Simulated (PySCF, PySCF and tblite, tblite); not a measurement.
# C₇H₈: a scan of ring puckering, part 2 of 4

PySCF and tblite. Atoms count from 0. The steps go on from the part before.

## 10. Shieldings, coordinate held at 32: PBE0/pcSseg-1

The job: settings as JSON, then the geometry in Å.

```
{"job": {"kind": "nmr", "xc": "PBE0", "basis": "pcSseg-1", "every": 1, "pop": false}, "charge": 0, "multiplicity": 1}
C      2.474284     0.253584    -0.759088
C      1.323488     0.238465    -0.429557
C     -0.059142     0.240550    -0.030518
C     -0.504302     1.627011     0.425693
C     -0.948699    -0.559899    -0.965991
C     -0.563019    -1.698126    -0.379065
C     -0.401724    -1.009079     0.947849
H      3.483302     0.261418    -1.045485
H      0.090072     1.956104     1.276113
H     -0.374646     2.343972    -0.383442
H     -1.553442     1.611500     0.713473
H     -1.293372    -0.315581    -1.957388
H     -0.739045    -2.738552    -0.597310
H      0.390758    -1.329912     1.627582
H     -1.329470    -0.856403     1.482298
```

The log of the run:

```text
coarse grid: 12568 points
cycle   1  E = -270.9325779020  dE =  1.067e+00  |g| = 4.235e-01  |ddm| = 3.639e+00
cycle   2  E = -270.9421334512  dE = -9.556e-03  |g| = 3.869e-01  |ddm| = 9.490e-01
cycle   3  E = -270.9805622749  dE = -3.843e-02  |g| = 2.839e-02  |ddm| = 4.351e-01
cycle   4  E = -270.9806473452  dE = -8.507e-05  |g| = 2.052e-02  |ddm| = 4.940e-02
cycle   5  E = -270.9807402743  dE = -9.293e-05  |g| = 7.872e-03  |ddm| = 2.381e-02
cycle   6  E = -270.9807539123  dE = -1.364e-05  |g| = 2.778e-03  |ddm| = 7.298e-03
cycle   7  E = -270.9807557281  dE = -1.816e-06  |g| = 4.783e-04  |ddm| = 2.688e-03
final grid: 121432 points
cycle   8  E = -271.0261483121  dE = -3.541e-05  |g| = 7.791e-03  |ddm| = 5.176e-02
cycle   9  E = -271.0261388153  dE =  9.497e-06  |g| = 9.943e-03  |ddm| = 2.151e-02
cycle  10  E = -271.0261628171  dE = -2.400e-05  |g| = 2.811e-03  |ddm| = 1.249e-02
cycle  11  E = -271.0261647337  dE = -1.917e-06  |g| = 3.188e-04  |ddm| = 2.105e-03
cycle  12  E = -271.0261647550  dE = -2.132e-08  |g| = 1.146e-04  |ddm| = 4.371e-04
cycle  13  E = -271.0261647579  dE = -2.885e-09  |g| = 3.668e-05  |ddm| = 1.498e-04
cycle  14  E = -271.0261647581  dE = -2.616e-10  |g| = 1.716e-05  |ddm| = 4.700e-05
converged SCF energy = -271.0261647581

GIAO shielding tensors (ppm)
atom      isotropic    diamagn.    paramagn.     s11        s22        s33       span
  0 C      116.644     258.380    -141.737     44.221     61.530    244.179    199.958
  1 C       87.160     257.826    -170.666    -29.040     -4.687    295.208    324.248
  2 C      142.784     242.277     -99.493    126.330    138.749    163.275     36.945
  3 C      159.639     242.283     -82.644    142.375    151.907    184.636     42.261
  4 C       29.319     253.892    -224.574    -88.189     28.600    147.545    235.734
  5 C       29.695     253.209    -223.515    -96.857     26.176    159.765    256.622
  6 C      135.783     248.123    -112.340    105.664    141.162    160.524     54.860
  7 H       30.238      34.302      -4.064     25.175     25.391     40.148     14.973
  8 H       30.091      27.830       2.261     26.646     28.426     35.201      8.555
  9 H       30.000      27.770       2.229     26.461     28.141     35.397      8.936
 10 H       30.453      28.883       1.571     26.627     28.208     36.525      9.899
 11 H       25.025      31.516      -6.490     23.937     24.579     26.560      2.623
 12 H       24.876      31.143      -6.267     23.133     23.917     27.579      4.445
 13 H       28.930      29.818      -0.888     25.957     27.359     33.475      7.518
 14 H       29.005      30.995      -1.990     25.825     28.001     33.190      7.365
```

Wall time 25 s (1 thread of Arm Neoverse N1, shared host); peak memory 0.75 GiB.

In short: HOMO -7.06 eV, LUMO -0.54 eV; dipole 0.71 D.

## 11. Shieldings, coordinate held at -26: PBE0/pcSseg-1

The job: settings as JSON, then the geometry in Å.

```
{"job": {"kind": "nmr", "xc": "PBE0", "basis": "pcSseg-1", "every": 1, "pop": false}, "charge": 0, "multiplicity": 1}
C      2.670074     0.579889    -0.562574
C      1.508165     0.394040    -0.339219
C      0.106047     0.139018    -0.088534
C     -0.619155     1.418386     0.298040
C     -0.638738    -0.723375    -1.093218
C     -1.302434    -1.350731    -0.121397
C     -0.213900    -1.086559     0.884233
H      3.687537     0.750827    -0.753557
H     -0.146430     1.862217     1.172479
H     -0.570725     2.135169    -0.520064
H     -1.662880     1.209314     0.521636
H     -0.812578    -0.565980    -2.143491
H     -2.089641    -2.085161    -0.115388
H      0.569396    -1.835485     0.876612
H     -0.485090    -0.830106     1.910132
```

The log of the run:

```text
coarse grid: 12568 points
cycle   1  E = -270.9481629517  dE =  1.065e+00  |g| = 4.231e-01  |ddm| = 3.766e+00
cycle   2  E = -270.9576231993  dE = -9.460e-03  |g| = 3.876e-01  |ddm| = 1.083e+00
cycle   3  E = -270.9961440178  dE = -3.852e-02  |g| = 3.165e-02  |ddm| = 5.133e-01
cycle   4  E = -270.9962398691  dE = -9.585e-05  |g| = 2.419e-02  |ddm| = 6.900e-02
cycle   5  E = -270.9963644207  dE = -1.246e-04  |g| = 9.676e-03  |ddm| = 2.959e-02
cycle   6  E = -270.9963860318  dE = -2.161e-05  |g| = 2.522e-03  |ddm| = 9.322e-03
cycle   7  E = -270.9963875189  dE = -1.487e-06  |g| = 4.925e-04  |ddm| = 2.443e-03
final grid: 121432 points
cycle   8  E = -271.0420322706  dE = -3.613e-05  |g| = 7.507e-03  |ddm| = 6.691e-02
cycle   9  E = -271.0420244035  dE =  7.867e-06  |g| = 9.390e-03  |ddm| = 2.608e-02
cycle  10  E = -271.0420460941  dE = -2.169e-05  |g| = 2.352e-03  |ddm| = 1.475e-02
cycle  11  E = -271.0420474083  dE = -1.314e-06  |g| = 3.951e-04  |ddm| = 1.923e-03
cycle  12  E = -271.0420474423  dE = -3.402e-08  |g| = 1.273e-04  |ddm| = 6.702e-04
cycle  13  E = -271.0420474458  dE = -3.494e-09  |g| = 5.042e-05  |ddm| = 1.785e-04
cycle  14  E = -271.0420474464  dE = -6.028e-10  |g| = 1.423e-05  |ddm| = 5.686e-05
converged SCF energy = -271.0420474464

GIAO shielding tensors (ppm)
atom      isotropic    diamagn.    paramagn.     s11        s22        s33       span
  0 C      110.111     258.304    -148.192     45.195     48.567    236.571    191.376
  1 C       94.525     255.520    -160.995     -9.922     -7.070    300.568    310.490
  2 C      145.727     244.260     -98.533    129.813    142.074    165.294     35.481
  3 C      148.512     242.981     -94.469    108.222    153.295    184.018     75.796
  4 C       24.791     252.388    -227.597    -87.876     21.273    140.977    228.854
  5 C       34.536     254.308    -219.772    -84.244     30.804    157.047    241.291
  6 C      137.621     247.271    -109.650    112.189    144.467    156.208     44.018
  7 H       29.958      34.315      -4.357     25.090     25.270     39.514     14.424
  8 H       29.418      28.217       1.201     26.383     27.312     34.560      8.177
  9 H       29.534      27.983       1.551     26.372     28.032     34.199      7.826
 10 H       30.785      28.918       1.867     27.099     29.010     36.248      9.149
 11 H       24.864      31.157      -6.293     23.773     24.696     26.124      2.350
 12 H       25.176      31.414      -6.238     23.733     24.262     27.533      3.801
 13 H       28.634      29.947      -1.313     25.947     27.644     32.311      6.364
 14 H       29.251      30.041      -0.790     26.137     27.664     33.951      7.814
```

Run time: 25 s. Hardware: 1 thread of Arm Neoverse N1, shared host; peak memory 0.75 GiB.

In short: HOMO -7.23 eV, LUMO -0.30 eV; dipole 0.77 D.

## 12. Shieldings, coordinate held at -13.5: PBE0/pcSseg-1

The job: settings as JSON, then the geometry in Å.

```
{"job": {"kind": "nmr", "xc": "PBE0", "basis": "pcSseg-1", "every": 1, "pop": false}, "charge": 0, "multiplicity": 1}
C      2.643669     0.512407    -0.600616
C      1.482365     0.360477    -0.351370
C      0.079302     0.153239    -0.068488
C     -0.596464     1.460187     0.329019
C     -0.699843    -0.653717    -1.093247
C     -1.191956    -1.485360    -0.180906
C     -0.240593    -1.044401     0.897146
H      3.661282     0.652039    -0.813882
H     -0.115544     1.876061     1.212607
H     -0.517170     2.183690    -0.480232
H     -1.649108     1.286540     0.542166
H     -0.900874    -0.457821    -2.130629
H     -1.877692    -2.313000    -0.215657
H      0.600500    -1.719427     1.034771
H     -0.658199    -0.772134     1.866927
```

The log of the run:

```text
coarse grid: 12568 points
cycle   1  E = -270.9634517690  dE =  1.064e+00  |g| = 4.262e-01  |ddm| = 3.745e+00
cycle   2  E = -270.9728474233  dE = -9.396e-03  |g| = 3.910e-01  |ddm| = 1.036e+00
cycle   3  E = -271.0121356233  dE = -3.929e-02  |g| = 3.368e-02  |ddm| = 5.102e-01
cycle   4  E = -271.0122069131  dE = -7.129e-05  |g| = 2.864e-02  |ddm| = 7.340e-02
cycle   5  E = -271.0123856322  dE = -1.787e-04  |g| = 1.063e-02  |ddm| = 3.291e-02
cycle   6  E = -271.0124120906  dE = -2.646e-05  |g| = 2.330e-03  |ddm| = 9.642e-03
cycle   7  E = -271.0124133167  dE = -1.226e-06  |g| = 5.652e-04  |ddm| = 2.326e-03
final grid: 121432 points
cycle   8  E = -271.0581588585  dE = -3.678e-05  |g| = 7.443e-03  |ddm| = 5.758e-02
cycle   9  E = -271.0581514388  dE =  7.420e-06  |g| = 9.248e-03  |ddm| = 2.422e-02
cycle  10  E = -271.0581724581  dE = -2.102e-05  |g| = 2.341e-03  |ddm| = 1.398e-02
cycle  11  E = -271.0581737613  dE = -1.303e-06  |g| = 3.880e-04  |ddm| = 1.854e-03
cycle  12  E = -271.0581737940  dE = -3.269e-08  |g| = 1.245e-04  |ddm| = 6.324e-04
cycle  13  E = -271.0581737975  dE = -3.480e-09  |g| = 4.568e-05  |ddm| = 1.668e-04
cycle  14  E = -271.0581737979  dE = -4.834e-10  |g| = 1.310e-05  |ddm| = 5.238e-05
converged SCF energy = -271.0581737979

GIAO shielding tensors (ppm)
atom      isotropic    diamagn.    paramagn.     s11        s22        s33       span
  0 C      109.538     258.000    -148.462     44.158     48.080    236.375    192.218
  1 C       94.892     258.223    -163.331    -10.876     -5.498    301.050    311.926
  2 C      147.044     242.755     -95.711    135.491    146.110    159.531     24.040
  3 C      154.451     242.772     -88.321    125.845    153.532    183.975     58.130
  4 C       30.795     251.351    -220.556    -78.236     30.725    139.895    218.130
  5 C       39.787     254.811    -215.023    -74.368     37.923    155.807    230.175
  6 C      139.267     247.425    -108.157    115.012    146.653    156.137     41.124
  7 H       29.949      34.287      -4.339     25.092     25.228     39.525     14.433
  8 H       29.740      28.280       1.459     26.649     27.529     35.040      8.391
  9 H       29.832      28.098       1.734     26.389     28.137     34.971      8.582
 10 H       30.650      28.840       1.810     26.932     28.749     36.269      9.337
 11 H       25.125      31.304      -6.179     24.533     25.041     25.800      1.267
 12 H       25.302      31.212      -5.910     23.991     24.809     27.106      3.115
 13 H       28.721      29.537      -0.816     25.943     27.973     32.247      6.305
 14 H       29.328      29.922      -0.594     26.097     27.990     33.897      7.800
```

Wall time 25 s (1 thread of Arm Neoverse N1, shared host); peak memory 0.75 GiB.

This run: HOMO -7.32 eV, LUMO 0.06 eV; dipole 0.71 D.

## 13. Shieldings, coordinate held at -0.1: PBE0/pcSseg-1

The job: settings as JSON, then the geometry in Å.

```
{"job": {"kind": "nmr", "xc": "PBE0", "basis": "pcSseg-1", "every": 1, "pop": false}, "charge": 0, "multiplicity": 1}
C      2.596433     0.435877    -0.647133
C      1.436729     0.320148    -0.372581
C      0.034909     0.175646    -0.050121
C     -0.567522     1.513833     0.367211
C     -0.767883    -0.603455    -1.078066
C     -1.027996    -1.609771    -0.252161
C     -0.278949    -1.020648     0.909720
H      3.612234     0.540861    -0.886907
H     -0.059625     1.896166     1.250642
H     -0.460671     2.240165    -0.436437
H     -1.625158     1.391622     0.591658
H     -1.004279    -0.378540    -2.101602
H     -1.575884    -2.530529    -0.340550
H      0.593752    -1.585078     1.235811
H     -0.882882    -0.753908     1.775657
```

The log of the run:

```text
coarse grid: 12568 points
cycle   1  E = -270.9673025151  dE =  1.061e+00  |g| = 4.277e-01  |ddm| = 3.700e+00
cycle   2  E = -270.9767824364  dE = -9.480e-03  |g| = 3.921e-01  |ddm| = 9.485e-01
cycle   3  E = -271.0163589314  dE = -3.958e-02  |g| = 3.338e-02  |ddm| = 4.459e-01
cycle   4  E = -271.0164117624  dE = -5.283e-05  |g| = 2.957e-02  |ddm| = 6.587e-02
cycle   5  E = -271.0166049738  dE = -1.932e-04  |g| = 1.047e-02  |ddm| = 3.165e-02
cycle   6  E = -271.0166305870  dE = -2.561e-05  |g| = 2.323e-03  |ddm| = 9.217e-03
cycle   7  E = -271.0166318087  dE = -1.222e-06  |g| = 5.578e-04  |ddm| = 2.383e-03
final grid: 121432 points
cycle   8  E = -271.0626627156  dE = -3.811e-05  |g| = 7.672e-03  |ddm| = 5.340e-02
cycle   9  E = -271.0626548089  dE =  7.907e-06  |g| = 9.533e-03  |ddm| = 2.060e-02
cycle  10  E = -271.0626770541  dE = -2.225e-05  |g| = 2.528e-03  |ddm| = 1.225e-02
cycle  11  E = -271.0626785823  dE = -1.528e-06  |g| = 3.688e-04  |ddm| = 1.913e-03
cycle  12  E = -271.0626786117  dE = -2.935e-08  |g| = 1.201e-04  |ddm| = 5.647e-04
cycle  13  E = -271.0626786150  dE = -3.298e-09  |g| = 4.020e-05  |ddm| = 1.557e-04
cycle  14  E = -271.0626786154  dE = -3.586e-10  |g| = 1.431e-05  |ddm| = 4.999e-05
converged SCF energy = -271.0626786154

GIAO shielding tensors (ppm)
atom      isotropic    diamagn.    paramagn.     s11        s22        s33       span
  0 C      110.538     258.232    -147.695     44.095     48.773    238.744    194.649
  1 C       94.248     258.914    -164.666    -13.070     -4.637    300.453    313.523
  2 C      147.048     241.331     -94.282    139.328    148.059    153.759     14.431
  3 C      158.322     242.943     -84.620    137.499    153.752    183.717     46.218
  4 C       34.582     250.899    -216.317    -73.675     37.065    140.355    214.031
  5 C       41.659     254.569    -212.910    -71.936     40.974    155.939    227.875
  6 C      139.702     247.956    -108.253    114.947    147.137    157.023     42.076
  7 H       30.005      34.333      -4.329     25.103     25.214     39.697     14.594
  8 H       29.998      28.345       1.653     26.793     27.845     35.356      8.563
  9 H       30.032      28.202       1.830     26.396     28.197     35.502      9.106
 10 H       30.572      28.934       1.638     26.759     28.553     36.405      9.646
 11 H       25.276      31.472      -6.197     24.998     25.328     25.501      0.503
 12 H       25.334      30.982      -5.647     24.022     25.116     26.864      2.842
 13 H       28.858      29.263      -0.405     25.766     28.128     32.680      6.914
 14 H       29.247      29.964      -0.718     26.153     28.168     33.421      7.268
```

It took 25 s on 1 thread of Arm Neoverse N1, shared host; peak memory 0.75 GiB.

Key values: HOMO -7.33 eV, LUMO 0.20 eV; dipole 0.71 D.

## 14. Shieldings, coordinate held at 13.4: PBE0/pcSseg-1

The job: settings as JSON, then the geometry in Å.

```
{"job": {"kind": "nmr", "xc": "PBE0", "basis": "pcSseg-1", "every": 1, "pop": false}, "charge": 0, "multiplicity": 1}
C      2.531929     0.342874    -0.708721
C      1.377526     0.280226    -0.397706
C     -0.017753     0.206212    -0.030232
C     -0.540693     1.572193     0.402232
C     -0.838184    -0.574271    -1.043780
C     -0.824543    -1.686693    -0.316203
C     -0.325689    -1.002287     0.926404
H      3.544422     0.401711    -0.976881
H      0.006904     1.927499     1.273149
H     -0.414358     2.292980    -0.403378
H     -1.598076     1.506542     0.650130
H     -1.113265    -0.332917    -2.054334
H     -1.203928    -2.682046    -0.463159
H      0.532156    -1.440375     1.437833
H     -1.109364    -0.780457     1.646158
```

The log of the run:

```text
coarse grid: 12568 points
cycle   1  E = -270.9617637781  dE =  1.065e+00  |g| = 4.275e-01  |ddm| = 3.652e+00
cycle   2  E = -270.9713621037  dE = -9.598e-03  |g| = 3.911e-01  |ddm| = 9.330e-01
cycle   3  E = -271.0107717224  dE = -3.941e-02  |g| = 3.116e-02  |ddm| = 4.254e-01
cycle   4  E = -271.0108154567  dE = -4.373e-05  |g| = 2.762e-02  |ddm| = 5.813e-02
cycle   5  E = -271.0109827337  dE = -1.673e-04  |g| = 1.013e-02  |ddm| = 2.912e-02
cycle   6  E = -271.0110066929  dE = -2.396e-05  |g| = 2.268e-03  |ddm| = 8.598e-03
cycle   7  E = -271.0110079205  dE = -1.228e-06  |g| = 3.566e-04  |ddm| = 2.431e-03
final grid: 121432 points
cycle   8  E = -271.0565860588  dE = -3.766e-05  |g| = 7.472e-03  |ddm| = 5.333e-02
cycle   9  E = -271.0565791460  dE =  6.913e-06  |g| = 9.176e-03  |ddm| = 1.817e-02
cycle  10  E = -271.0565996844  dE = -2.054e-05  |g| = 2.485e-03  |ddm| = 1.094e-02
cycle  11  E = -271.0566011642  dE = -1.480e-06  |g| = 3.449e-04  |ddm| = 1.855e-03
cycle  12  E = -271.0566011897  dE = -2.548e-08  |g| = 1.156e-04  |ddm| = 4.566e-04
cycle  13  E = -271.0566011928  dE = -3.107e-09  |g| = 3.383e-05  |ddm| = 1.482e-04
cycle  14  E = -271.0566011930  dE = -2.314e-10  |g| = 1.541e-05  |ddm| = 4.558e-05
converged SCF energy = -271.0566011930

GIAO shielding tensors (ppm)
atom      isotropic    diamagn.    paramagn.     s11        s22        s33       span
  0 C      113.199     258.467    -145.268     44.792     51.849    242.957    198.165
  1 C       91.730     258.376    -166.645    -18.072     -4.960    298.223    316.295
  2 C      145.610     241.541     -95.931    137.160    143.991    155.681     18.521
  3 C      160.098     242.706     -82.608    143.157    153.134    184.002     40.845
  4 C       33.960     252.059    -218.099    -75.892     35.792    141.979    217.871
  5 C       38.381     254.005    -215.624    -77.782     36.741    156.185    233.967
  6 C      138.937     247.996    -109.059    113.230    146.610    156.972     43.742
  7 H       30.129      34.351      -4.223     25.128     25.252     40.006     14.878
  8 H       30.131      28.163       1.968     26.795     28.142     35.456      8.661
  9 H       30.108      28.104       2.005     26.419     28.239     35.667      9.248
 10 H       30.528      29.003       1.525     26.635     28.391     36.557      9.922
 11 H       25.249      31.549      -6.300     24.768     25.059     25.919      1.151
 12 H       25.187      31.000      -5.813     23.845     24.668     27.047      3.203
 13 H       29.002      29.363      -0.361     25.759     27.965     33.282      7.523
 14 H       29.126      30.325      -1.199     26.337     28.083     32.958      6.621
```

It took 25 s on 1 thread of Arm Neoverse N1, shared host; peak memory 0.75 GiB.

Key values: HOMO -7.26 eV, LUMO 0.03 eV; dipole 0.72 D.

## 15. Shieldings, coordinate held at 26: PBE0/pcSseg-1

The job: settings as JSON, then the geometry in Å.

```
{"job": {"kind": "nmr", "xc": "PBE0", "basis": "pcSseg-1", "every": 1, "pop": false}, "charge": 0, "multiplicity": 1}
C      2.489261     0.292528    -0.739638
C      1.335403     0.246673    -0.424757
C     -0.049983     0.224394    -0.029245
C     -0.510210     1.608904     0.417581
C     -0.919247    -0.564989    -0.994191
C     -0.648549    -1.708781    -0.363119
C     -0.373753    -1.005614     0.938571
H      3.499187     0.325172    -1.019834
H      0.070184     1.942256     1.275888
H     -0.372882     2.324985    -0.390750
H     -1.563539     1.588176     0.688837
H     -1.246016    -0.319978    -1.989889
H     -0.889320    -2.739977    -0.557104
H      0.442809    -1.361582     1.569865
H     -1.263133    -0.830871     1.532203
```

The log of the run:

```text
coarse grid: 12568 points
cycle   1  E = -270.9452348286  dE =  1.068e+00  |g| = 4.254e-01  |ddm| = 3.641e+00
cycle   2  E = -270.9548555036  dE = -9.621e-03  |g| = 3.885e-01  |ddm| = 9.555e-01
cycle   3  E = -270.9936842403  dE = -3.883e-02  |g| = 2.923e-02  |ddm| = 4.421e-01
cycle   4  E = -270.9937452659  dE = -6.103e-05  |g| = 2.390e-02  |ddm| = 5.363e-02
cycle   5  E = -270.9938677698  dE = -1.225e-04  |g| = 9.582e-03  |ddm| = 2.629e-02
cycle   6  E = -270.9938890027  dE = -2.123e-05  |g| = 2.407e-03  |ddm| = 8.056e-03
cycle   7  E = -270.9938904170  dE = -1.414e-06  |g| = 3.203e-04  |ddm| = 2.540e-03
final grid: 121432 points
cycle   8  E = -271.0394046423  dE = -3.658e-05  |g| = 7.617e-03  |ddm| = 5.192e-02
cycle   9  E = -271.0393973239  dE =  7.318e-06  |g| = 9.370e-03  |ddm| = 2.040e-02
cycle  10  E = -271.0394187429  dE = -2.142e-05  |g| = 2.564e-03  |ddm| = 1.190e-02
cycle  11  E = -271.0394203301  dE = -1.587e-06  |g| = 3.300e-04  |ddm| = 1.948e-03
cycle  12  E = -271.0394203534  dE = -2.321e-08  |g| = 1.138e-04  |ddm| = 4.327e-04
cycle  13  E = -271.0394203563  dE = -2.918e-09  |g| = 3.226e-05  |ddm| = 1.462e-04
cycle  14  E = -271.0394203565  dE = -1.916e-10  |g| = 1.609e-05  |ddm| = 4.154e-05
converged SCF energy = -271.0394203565

GIAO shielding tensors (ppm)
atom      isotropic    diamagn.    paramagn.     s11        s22        s33       span
  0 C      115.621     258.407    -142.787     44.439     57.970    244.452    200.013
  1 C       88.723     257.954    -169.231    -25.092     -4.912    296.173    321.266
  2 C      143.740     242.092     -98.352    130.505    140.239    160.477     29.972
  3 C      159.827     242.349     -82.522    143.117    151.946    184.418     41.301
  4 C       30.904     253.444    -222.540    -83.598     31.211    145.097    228.696
  5 C       32.431     253.630    -221.199    -89.897     29.275    157.916    247.814
  6 C      137.161     247.966    -110.806    109.352    143.237    158.893     49.540
  7 H       30.224      34.324      -4.100     25.168     25.345     40.160     14.991
  8 H       30.120      27.940       2.180     26.718     28.341     35.301      8.583
  9 H       30.047      27.904       2.143     26.451     28.207     35.484      9.033
 10 H       30.480      28.934       1.546     26.628     28.233     36.579      9.951
 11 H       25.115      31.511      -6.397     24.237     24.729     26.378      2.141
 12 H       24.965      31.118      -6.153     23.398     24.122     27.374      3.977
 13 H       29.010      29.654      -0.645     25.909     27.585     33.536      7.628
 14 H       29.037      30.796      -1.759     26.187     27.935     32.989      6.802
```

It took 25 s on 1 thread of Arm Neoverse N1, shared host; peak memory 0.75 GiB.

This run: HOMO -7.15 eV, LUMO -0.33 eV; dipole 0.72 D.

(Continued in part 3 of 4.)
